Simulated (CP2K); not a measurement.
# [BHBrF2]− (SMILES F[BH-](F)Br): GFN1-xTB, part 2 of 2

CP2K 2026.2.

### Step 3. Doublet neutral BHBrF2, same level

File run.inp:

```
&GLOBAL
   PROJECT_NAME run
   RUN_TYPE ENERGY_FORCE
   PRINT_LEVEL MEDIUM
&END GLOBAL

&FORCE_EVAL
   METHOD QS
   &DFT
      MULTIPLICITY 2
      SPIN_POLARIZED T
      &QS
         METHOD XTB
         EPS_DEFAULT 1.0E-10
         &XTB
            GFN_TYPE 1
            CHECK_ATOMIC_CHARGES F
         &END XTB
      &END QS
      &POISSON
         PERIODIC NONE
         POISSON_SOLVER ANALYTIC
      &END POISSON
      &SCF
         SCF_GUESS ATOMIC
         EPS_SCF 1.0E-07
         MAX_SCF 40
         &OT
            MINIMIZER CG
            PRECONDITIONER FULL_SINGLE_INVERSE
         &END OT
         &OUTER_SCF
            EPS_SCF 1.0E-07
            MAX_SCF 10
         &END OUTER_SCF
      &END SCF
      &PRINT
         &MOMENTS
            PERIODIC F
            REFERENCE COM
            MAX_MOMENT 1
         &END MOMENTS
         &MO_CUBES
            NLUMO 1
            NHOMO -1
            WRITE_CUBE F
         &END MO_CUBES
         &HIRSHFELD OFF
         &END HIRSHFELD
      &END PRINT
   &END DFT
   &SUBSYS
      &CELL
         ABC 10.8 10 10.3
         PERIODIC NONE
      &END CELL
      &COORD
         F      0.042020    -0.365570     1.377610
         B      0.114430     0.099850     0.072660
         F      1.268250    -0.393830    -0.518720
         Br    -1.491760    -0.648290    -0.955420
         H      0.067050     1.307850     0.023870
      &END COORD
      &TOPOLOGY
         &CENTER_COORDINATES
         &END CENTER_COORDINATES
      &END TOPOLOGY
   &END SUBSYS
   &PRINT
      &FORCES ON
      &END FORCES
   &END PRINT
&END FORCE_EVAL
```

On the command line:

```
$ OMP_NUM_THREADS=1 cp2k.psmp run.inp > run.out
```

The log of the run:

```text
CP2K| version string:                                       CP2K version 2026.2
 CP2K| Input file name                                                   run.inp

 GLOBAL| Basis set file name                                           BASIS_SET
 GLOBAL| Potential file name                                           POTENTIAL
 GLOBAL| Coordinate file name                                      __STD_INPUT__
 GLOBAL| Method name                                                        CP2K
 GLOBAL| Project name                                                        run
 GLOBAL| Run type                                                   ENERGY_FORCE
 GLOBAL| FFT library                                                       FFTW3
 GLOBAL| Diagonalization library                                       ScaLAPACK
 GLOBAL| Global print level                                               MEDIUM
 GLOBAL| Total number of message passing processes                             1
 GLOBAL| Number of threads for this process                                    1
 GLOBAL| CPU model name                          AMD EPYC 7R43 64-Core Processor

 CELL| Volume [angstrom^3]:                                          1112.400000
 CELL| Vector a [angstrom]:      10.800     0.000     0.000   |a| =    10.800000
 CELL| Vector b [angstrom]:       0.000    10.000     0.000   |b| =    10.000000
 CELL| Vector c [angstrom]:       0.000     0.000    10.300   |c| =    10.300000
 CELL| Angle (b,c), alpha [degree]:                                    90.000000
 CELL| Angle (a,c), beta  [degree]:                                    90.000000
 CELL| Angle (a,b), gamma [degree]:                                    90.000000
 CELL| Numerically orthorhombic:                                             YES
 CELL| Periodicity                                                          NONE

 GENERATE|  Preliminary Number of Bonds generated:                             0
 GENERATE|  Achieved consistency in connectivity generation.

 xTB| Parameter file                                             xTB1_parameters
 xTB| Basis expansion STO-NG                                                   6
 xTB| Basis expansion STO-NG for Hydrogen                                      4
 xTB| Repulsive pair potential accuracy                               0.1000E-09
 xTB| Repulsive enhancement factor                                      0.000000
 xTB| Halogen interaction potential                                            T
 xTB| Halogen interaction potential cutoff radius                         20.000
 xTB| Nonbonded interactions                                                   F
 xTB| vdW potential type:                                              DFTD3(BJ)
 xTB| D3 Dispersion: Parameter                                         dftd3.dat
 xTB| Huckel constants ks kp kd                        1.850     2.250     2.000
 xTB| Huckel constants ksp k2sh                                  2.080     2.850
 xTB| Mataga-Nishimoto exponent                                            2.000
 xTB| Repulsion potential exponent                                         1.500
 xTB| Coordination number scaling kcn(s) kcn(p) kc     0.006    -0.003    -0.005
 xTB| Electronegativity scaling                                           -0.007
 xTB| Halogen potential scaling kxr kx2                          1.300     0.440
 xTB| SCC mixer:                                                       AUTO
 xTB| tblite accuracy:                                                 1.000E+00
 xTB| tblite SCC mixer damping:                                            0.400
 xTB| tblite SCC mixer iterations:                                           250
 xTB| tblite SCC mixer memory:                                               250
 xTB| tblite SCC mixer solver:                                         GVD
 xTB| tblite SCC mixer omega0:                                         1.000E-02
 xTB| tblite SCC mixer min weight:                                     1.000E+00
 xTB| tblite SCC mixer max weight:                                     1.000E+05
 xTB| tblite SCC mixer weight factor:                                  1.000E-02

 vdW POTENTIAL|                                                   Pair Potential
 vdW POTENTIAL|          DFT-D3 (Version 3.1)
 vdW POTENTIAL|          Potential Form: S. Grimme et al, JCP 132: 154104 (2010)
 vdW POTENTIAL|          BJ Damping: S. Grimme et al, JCC 32: 1456 (2011)
 vdW POTENTIAL|          Cutoff Radius [Bohr]:                             15.00
 vdW POTENTIAL|          s6 Scaling Factor:                               1.0000
 vdW POTENTIAL|          a1 Damping Factor:                               0.6300
 vdW POTENTIAL|          s8 Scaling Factor:                               2.4000
 vdW POTENTIAL|          a2 Damping Factor:                               5.0000
 vdW POTENTIAL|          Cutoff for CN calculation:                   0.1000E-05

 ATOMIC KIND INFORMATION

  1. Atomic kind: F                                     Number of atoms:       2

     Orbital Basis Set                                           Fluorine_STO-6G

       Number of orbital shell sets:                                           2
       Number of orbital shells:                                               2
       Number of primitive Cartesian functions:                               12
       Number of Cartesian basis functions:                                    4
       Number of spherical basis functions:                                    4
       Norm type:                                                              2

[... 129 lines left out ...]
  Precond_solver : DEFAULT
  Line search    : 2PNT                : 2 energies, one gradient
  stepsize       :    0.08000000                  energy_gap     :    0.08000000
  eps_taylor     :   0.10000E-15                  max_taylor     :             4
  ----------------------------------- OT ---------------------------------------

  Step     Update method      Time    Convergence         Total energy    Change
  ------------------------------------------------------------------------------
     1 OT CG       0.80E-01    0.0     0.06550212       -15.9956978824 -1.60E+01
     - OT LS       0.92E-01    0.0                      -16.1076646674
     2 OT CG       0.92E-01    0.0     0.02114175       -16.1105138592 -1.15E-01
[... 35 lines of this table left out ...]
    20 OT CG       0.19E+00    0.0     0.00000010       -16.1278859089 -2.75E-12

  *** SCF run converged in    20 steps ***

  Core Hamiltonian energy:                                    -16.21013059238779
  Repulsive potential energy:                                   0.03874049814575
  Electronic energy:                                            0.04028841288050
  DFTB3 3rd order energy:                                       0.00426065864198
  Dispersion energy:                                           -0.00104488621797
  Correction for halogen bonding:                               0.00000000000000

  Total energy:                                               -16.12788590893754

  outer SCF iter =    1 RMS gradient =   0.96E-07 energy =        -16.1278859089
  outer SCF loop converged in   1 iterations or   39 steps

 MULLIKEN POPULATION ANALYSIS

 # Atom  Element  Kind  Atomic population (alpha,beta)   Net charge  Spin moment
      1   F          1           3.698733     3.607776    -0.306509     0.090956
      3   F          1           3.698751     3.607770    -0.306521     0.090980
      2   B          2           1.270649     1.175520     0.553830     0.095129
      4   Br         3           3.735209     3.271077    -0.006286     0.464132
      5   H          4           0.596658     0.337856     0.065486     0.258803
 # Total charge and spin        13.000000    12.000000    -0.000000

 TB_DIPOLE| Dipole type                                             non-periodic
 TB_DIPOLE| Ref. Point [Bohr]       9.06090770       7.89556735       8.47055152
 TB_DIPOLE| Moment [a.u.]          -0.61318224       0.71391688      -0.40712473
 TB_DIPOLE| Moment [Debye]         -1.55855365       1.81459555      -1.03480774
 TB_DIPOLE| Derivative [a.u.]       0.00000000       0.00000000       0.00000000

 -------------------------------------------------------------------------------
 ----                             MULTIGRID INFO                            ----
 -------------------------------------------------------------------------------
 total grid count     :          3422              cutoff [a.u.]            1.00

 PW_GRID| Information for grid number                                          2
 PW_GRID| Cutoff [a.u.]                                                      1.0
 PW_GRID| spherical cutoff:                                                   NO
 PW_GRID|   Bounds   1             -4       4                Points:           9
 PW_GRID|   Bounds   2             -4       4                Points:           9
 PW_GRID|   Bounds   3             -4       4                Points:           9
 PW_GRID| Volume element (a.u.^3)   10.30         Volume (a.u.^3)      7506.8474
 PW_GRID| Grid span                                                    FULLSPACE

 POISSON| Solver                                                        ANALYTIC
 POISSON| Periodicity                                                       NONE

  Eigenvalues of the occupied subspace spin            1
 ---------------------------------------------
      -0.84699846     -0.84295096     -0.76239088     -0.62273920
      -0.58002842     -0.57296910     -0.56779886     -0.53802094
      -0.52623800     -0.51769233     -0.49168714     -0.48931012
      -0.47483073
 Fermi Energy [eV] :  -12.920801

  Eigenvalues of the occupied subspace spin            2
 ---------------------------------------------
      -0.84699846     -0.84295096     -0.76239088     -0.62273920
      -0.58002842     -0.57296910     -0.56779886     -0.53802094
      -0.52623800     -0.51769233     -0.49168714     -0.48931012
 Fermi Energy [eV] :  -13.314806

 ENERGY| Total FORCE_EVAL ( QS ) energy [hartree]            -16.127885908938097

 FORCES| Atomic forces [hartree/bohr]
 FORCES|   Atom     x               y               z               |f|
 FORCES|      1 -9.95906270E-04  1.32596786E-02 -1.06942434E-02   1.70639311E-02
 FORCES|      2  2.17823650E-02 -3.31460088E-02  1.45709875E-02   4.22545027E-02
 FORCES|      3 -9.94658178E-03  1.34612292E-02  3.20676000E-03   1.70417866E-02
 FORCES|      4 -5.67348644E-03  6.98592597E-03 -3.75766887E-03   9.75252200E-03
 FORCES|      5 -5.16639050E-03 -5.60824897E-04 -3.32583524E-03   6.16986997E-03
 FORCES| Sum    -4.42354486E-17 -1.32272665E-17 -7.50267903E-17
 FORCES| Total atomic force                                       8.80951461E-17

 MEMORY| Estimated peak process memory [MiB]                                 202

 -------------------------------------------------------------------------------
 ----                             MULTIGRID INFO                            ----
 -------------------------------------------------------------------------------
 total grid count     :          5803              cutoff [a.u.]            1.00

 -------------------------------------------------------------------------------
 -                                                                             -
 -                                T I M I N G                                  -
 -                                                                             -
 -------------------------------------------------------------------------------
 SUBROUTINE                       CALLS  ASD         SELF TIME        TOTAL TIME
                                MAXIMUM       AVERAGE  MAXIMUM  AVERAGE  MAXIMUM
 CP2K                                 1  1.0    0.007    0.007    0.715    0.715
 qs_forces                            1  2.0    0.000    0.000    0.627    0.627
 qs_energies                          1  3.0    0.000    0.000    0.625    0.625
 scf_env_do_scf                       1  4.0    0.000    0.000    0.612    0.612
 scf_env_do_scf_inner_loop           39  5.0    0.002    0.002    0.591    0.591
 qs_scf_new_mos                      39  6.0    0.000    0.000    0.565    0.565
 qs_scf_loop_do_ot                   39  7.0    0.000    0.000    0.565    0.565
 ot_scf_mini                         39  8.0    0.001    0.001    0.533    0.533
 dbcsr_multiply_generic            1303 10.9    0.028    0.028    0.493    0.493
 ot_mini                             39  9.0    0.000    0.000    0.279    0.279
 qs_ot_get_derivative                40 10.0    0.000    0.000    0.256    0.256
 make_m2s                          2606 11.9    0.015    0.015    0.228    0.228
 qs_ot_get_p                         80  8.9    0.000    0.000    0.169    0.169
 make_images                       2606 12.9    0.039    0.039    0.137    0.137
 multiply_cannon                   1303 11.9    0.080    0.080    0.131    0.131
 -------------------------------------------------------------------------------

 -------------------------------------------------------------------------------
```

Run time: 1.8 s. Hardware: 1 thread of AMD EPYC 7R43 (Zen 3), shared host; peak memory 0.19 GiB.

### Step 4. Summary of results

This closing draws on all 2 parts.

Level: GFN1-xTB.

```
                                                         quantity         value
                                  singlet [BHBrF2]−: total energy  -16.44847 Eh
                                   singlet [BHBrF2]−: HOMO energy      -4.07 eV
                             singlet [BHBrF2]−: dispersion energy  -2.74 kJ/mol
                      singlet [BHBrF2]−: largest force on an atom    1.280 eV/Å
                             doublet neutral BHBrF2: total energy  -16.12789 Eh
doublet neutral BHBrF2: dipole moment (from atomic charges alone)        2.61 D
       doublet neutral BHBrF2: HOMO energy (highest over α and β)     -12.92 eV
                        doublet neutral BHBrF2: dispersion energy  -2.74 kJ/mol
                 doublet neutral BHBrF2: largest force on an atom    2.173 eV/Å
              vertical detachment energy (to the doublet neutral)      8.724 eV
```

Removing an electron at fixed nuclei costs 8.72 eV (842 kJ/mol). The largest force (singlet [BHBrF2]−) is 1.28 eV/Å: the shape isn't a stationary point for this species at this level. xTB total energies overstate such differences by several eV unless an empirical shift is taken off; none is applied here. The dipole (doublet neutral BHBrF2) comes from point charges on the atoms alone, without atomic dipoles, so it is partial.
